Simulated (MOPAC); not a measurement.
# GeSiH6O2 (SMILES O[SiH2][O][GeH3]): PM6, part 2 of 2

MOPAC 23.2.5. Earlier steps stand in the parts before.

### 3 The doublet cation: a single-point energy at PM6

job.mop

```
PM6 UHF CHARGE=1 DOUBLET DISP 1SCF AUX(PRECISION=9) THREADS=1
PM6 energy

O -1.300605 1 1.040384 1 -1.924130 1
Si -0.409214 1 1.358809 1 -0.671208 1
O 0.143878 1 0.070061 1 0.246545 1
Ge 0.826496 1 -1.609172 1 1.386662 1
H -1.791048 1 0.741227 1 -2.601890 1
H -1.226949 1 2.176845 1 0.183118 1
H 0.743314 1 2.048085 1 -1.185504 1
H -0.255445 1 -2.572451 1 0.978367 1
H 0.730798 1 -0.949132 1 2.736147 1
H 2.178939 1 -1.728746 1 0.736654 1
```

Run with:

```console
mopac job.mop
```

job.out:

```text
MOPAC v23.2.5
PM6 CALCULATION RESULTS

 *  PM6        - The PM6 Hamiltonian to be used
 *  DOUBLET    - SPIN STATE DEFINED AS A DOUBLET
 *  UHF        - UNRESTRICTED HARTREE-FOCK CALCULATION
 *
 *
 *
 *                 CHARGE ON SYSTEM = +1
 *
 *
 *
 *  1SCF       - DO 1 SCF AND THEN STOP
 *  THREADS=1  - MULTI-THREADING NOT USED
 *  AUX        - OUTPUT AUXILIARY INFORMATION
 *  DISP       - PRINT DISPERSION AND HYDROGEN BOND ENERGIES
PM6 UHF CHARGE=1 DOUBLET DISP 1SCF AUX(PRECISION=9) THREADS=1
 PM6 energy

   ATOM   CHEMICAL          X               Y               Z
  NUMBER   SYMBOL      (ANGSTROMS)     (ANGSTROMS)     (ANGSTROMS)

     1       O         -1.30060500  *   1.04038400  *  -1.92413000  *
     2      Si         -0.40921400  *   1.35880900  *  -0.67120800  *
     3       O          0.14387800  *   0.07006100  *   0.24654500  *
     4      Ge          0.82649600  *  -1.60917200  *   1.38666200  *
     5       H         -1.79104800  *   0.74122700  *  -2.60189000  *
     6       H         -1.22694900  *   2.17684500  *   0.18311800  *
     7       H          0.74331400  *   2.04808500  *  -1.18550400  *
     8       H         -0.25544500  *  -2.57245100  *   0.97836700  *
     9       H          0.73079800  *  -0.94913200  *   2.73614700  *
    10       H          2.17893900  *  -1.72874600  *   0.73665400  *

          CARTESIAN COORDINATES

    NO.       ATOM           X           Y           Z

     1         O         -1.3006      1.0404     -1.9241
     2        Si         -0.4092      1.3588     -0.6712
     3         O          0.1439      0.0701      0.2465
     4        Ge          0.8265     -1.6092      1.3867
     5         H         -1.7910      0.7412     -2.6019
     6         H         -1.2269      2.1768      0.1831
     7         H          0.7433      2.0481     -1.1855
     8         H         -0.2554     -2.5725      0.9784
     9         H          0.7308     -0.9491      2.7361
    10         H          2.1789     -1.7287      0.7367

           Empirical Formula: H6 O2 Si Ge  =    10 atoms

      MOLECULAR POINT GROUP   :   C1

 DOUBLET STATE CALCULATION

          UHF CALCULATION, NO. OF ALPHA ELECTRONS =   13
                           NO. OF BETA  ELECTRONS =   12

 -------------------------------------------------------------------------------
 PM6 UHF CHARGE=1 DOUBLET DISP 1SCF AUX(PRECISION=9) THREADS=1
 PM6 energy

     1SCF WAS SPECIFIED, SO BFGS WAS NOT USED
     SCF FIELD WAS ACHIEVED

                              PM6 CALCULATION

          FINAL HEAT OF FORMATION =        185.88688 KCAL/MOL =     777.75070 KJ/MOL

          TOTAL ENERGY            =     -18588.62656 KCAL/MOL = ELECTRONIC ENERGY + CORE-CORE REPULSION
          ENERGY OF ATOMS         =      18774.51344 KCAL/MOL
                              SUM =        185.88688 KCAL/MOL
          DISPERSION ENERGY       =          0.00000 KCAL/MOL
                              SUM =        185.88688 KCAL/MOL = FINAL HEAT OF FORMATION

          TOTAL ENERGY            =       -806.07914 EV
          ELECTRONIC ENERGY       =      -2167.36548 EV
          CORE-CORE REPULSION     =       1361.28634 EV
          COSMO AREA              =        143.46 SQUARE ANGSTROMS
          COSMO VOLUME            =        133.89 CUBIC ANGSTROMS

          IONIZATION POTENTIAL    =         15.433986 EV
          ALPHA SOMO LUMO (EV)    =        -15.595 -4.806
          BETA  SOMO LUMO (EV)    =        -15.434 -8.974
          NO. OF ALPHA ELECTRONS  =         13
          NO. OF BETA  ELECTRONS  =         12
          MOLECULAR WEIGHT        =        138.7217         POINT GROUP:  C1

          MOLECULAR DIMENSIONS (Angstroms)

            Atom       Atom       Distance
            H     9    H     5     6.14098
            H     7    H     8     4.41669
            H    10    H     6     3.91912

          SCF CALCULATIONS        =          1

          WALL-CLOCK TIME         =      0.008 SECONDS
          COMPUTATION TIME        =      0.010 SECONDS

   ATOM   CHEMICAL          X               Y               Z
  NUMBER   SYMBOL      (ANGSTROMS)     (ANGSTROMS)     (ANGSTROMS)

     1       O         -1.30060500  *   1.04038400  *  -1.92413000  *
     2      Si         -0.40921400  *   1.35880900  *  -0.67120800  *
     3       O          0.14387800  *   0.07006100  *   0.24654500  *
     4      Ge          0.82649600  *  -1.60917200  *   1.38666200  *
     5       H         -1.79104800  *   0.74122700  *  -2.60189000  *
     6       H         -1.22694900  *   2.17684500  *   0.18311800  *
     7       H          0.74331400  *   2.04808500  *  -1.18550400  *
     8       H         -0.25544500  *  -2.57245100  *   0.97836700  *
     9       H          0.73079800  *  -0.94913200  *   2.73614700  *
    10       H          2.17893900  *  -1.72874600  *   0.73665400  *

                             CARTESIAN COORDINATES

   1    O       -1.300605000     1.040384000    -1.924130000
   2   Si       -0.409214000     1.358809000    -0.671208000
   3    O        0.143878000     0.070061000     0.246545000
   4   Ge        0.826496000    -1.609172000     1.386662000
   5    H       -1.791048000     0.741227000    -2.601890000
   6    H       -1.226949000     2.176845000     0.183118000
   7    H        0.743314000     2.048085000    -1.185504000
   8    H       -0.255445000    -2.572451000     0.978367000
   9    H        0.730798000    -0.949132000     2.736147000
  10    H        2.178939000    -1.728746000     0.736654000

           Empirical Formula: H6 O2 Si Ge  =    10 atoms

      MOLECULAR POINT GROUP   :   C1

          ALPHA EIGENVALUES
 -35.26634 -31.33428 -25.73589 -23.08911 -20.76806 -19.36800 -18.92401 -18.09164
 -17.92790 -17.17025 -16.49831 -15.65565 -15.59484  -4.80641  -4.20723  -3.59437
  -2.65197  -2.61127  -2.40349  -1.56624  -0.97303  -0.92094  -0.89486  -0.33275
   0.04908   0.83806   2.18071

           BETA EIGENVALUES
 -35.08566 -30.49338 -25.47408 -23.04052 -19.79129 -18.78031 -18.76918 -17.09705
 -16.88040 -16.76391 -15.46873 -15.43399  -8.97423  -4.62925  -4.22158  -3.55892
  -2.47560  -2.43166  -2.11212  -1.34979  -0.93674  -0.90088  -0.88710   0.41682
   0.50850   0.93556   2.19807

              NET ATOMIC CHARGES AND DIPOLE CONTRIBUTIONS

  ATOM NO.   TYPE          CHARGE      No. of ELECS.   s-Pop       p-Pop       d-Pop
    1          O          -0.450853        6.4509     1.55004     4.90082
    2         Si           0.666251        3.3337     1.04253     1.22336     1.06785
    3          O          -0.622829        6.6228     1.73602     4.88681
    4         Ge           0.534451        3.4655     1.23690     2.22865
    5          H           0.371168        0.6288     0.62883
    6          H           0.170677        0.8293     0.82932
    7          H           0.170604        0.8294     0.82940
    8          H           0.052953        0.9470     0.94705
    9          H           0.053168        0.9468     0.94683
   10          H           0.054411        0.9456     0.94559
 DIPOLE           X         Y         Z       TOTAL
 POINT-CHG.    -0.752     3.309    -1.412     3.675
 HYBRID        -0.381    -0.112    -0.540     0.670
 SUM           -1.133     3.197    -1.952     3.913

          ATOMIC ORBITAL ELECTRON POPULATIONS

     Atom    s        px        py        pz      x^2-y^2     xz        z^2       yz        xy
    1  O   1.55004   1.63262   1.74302   1.52518
    2 Si   1.04253   0.44017   0.39234   0.39086   0.13799   0.26544   0.23224   0.23673   0.19545
    3  O   1.73602   1.64625   1.60517   1.63539
    4 Ge   1.23690   0.89079   0.56663   0.77122
    5  H   0.62883
    6  H   0.82932
    7  H   0.82940
    8  H   0.94705
    9  H   0.94683
   10  H   0.94559

                    (SZ)    =    0.500000
                    (S**2)  =    0.773252

          ATOMIC ORBITAL SPIN POPULATIONS

    Atom   Total    s     px     py     pz   x^2-y^2  xz     z^2    yz     xy
         Atomic
    1  O  0.0473  0.000  0.030  0.002  0.015
    2 Si  0.0886 -0.085  0.042 -0.018  0.016  0.001 -0.012 -0.013  0.052  0.106
    3  O  0.2140  0.012  0.123  0.014  0.065
    4 Ge -0.0264 -0.001 -0.004 -0.014 -0.008
    5  H -0.0067 -0.007
    6  H  0.3378  0.338
    7  H  0.3378  0.338
    8  H  0.0010  0.001
    9  H  0.0018  0.002
   10  H  0.0048  0.005

 *                    *
 * JOB ENDED NORMALLY *
 *                    *

 TOTAL JOB TIME:             0.02 SECONDS

 == MOPAC DONE ==
```

Wall time 0.04 s (1 thread of Intel Xeon Platinum 8488C (Sapphire Rapids), shared host).

### 4 Summary of results

The summary covers parts 1 to 2.

Level: PM6.

| quantity | value |
| --- | --- |
| run 2, PM6: heat of formation | -28.8 kcal/mol |
| run 2, PM6: lowest harmonic wavenumber | 10 cm⁻¹ |
| run 2, PM6: highest harmonic wavenumber | 2421 cm⁻¹ |
| run 2, PM6: zero-point energy | 143.4 kJ/mol |
| doublet cation: total energy | -29.62286 Eh |
| doublet cation: HOMO energy (over α and β) | -15.43 eV |
| doublet cation: LUMO energy (over α and β) | -8.97 eV |
| doublet cation: heat of formation | 185.9 kcal/mol |
| doublet cation: ⟨S²⟩ | 0.773 |
| vertical ionisation energy (to the doublet cation) | 9.311 eV |

The vertical ionisation energy comes to 9.31 eV (898 kJ/mol). All 24 modes (run 2, PM6) are real, though the softest (10 cm⁻¹) is within numerical noise.
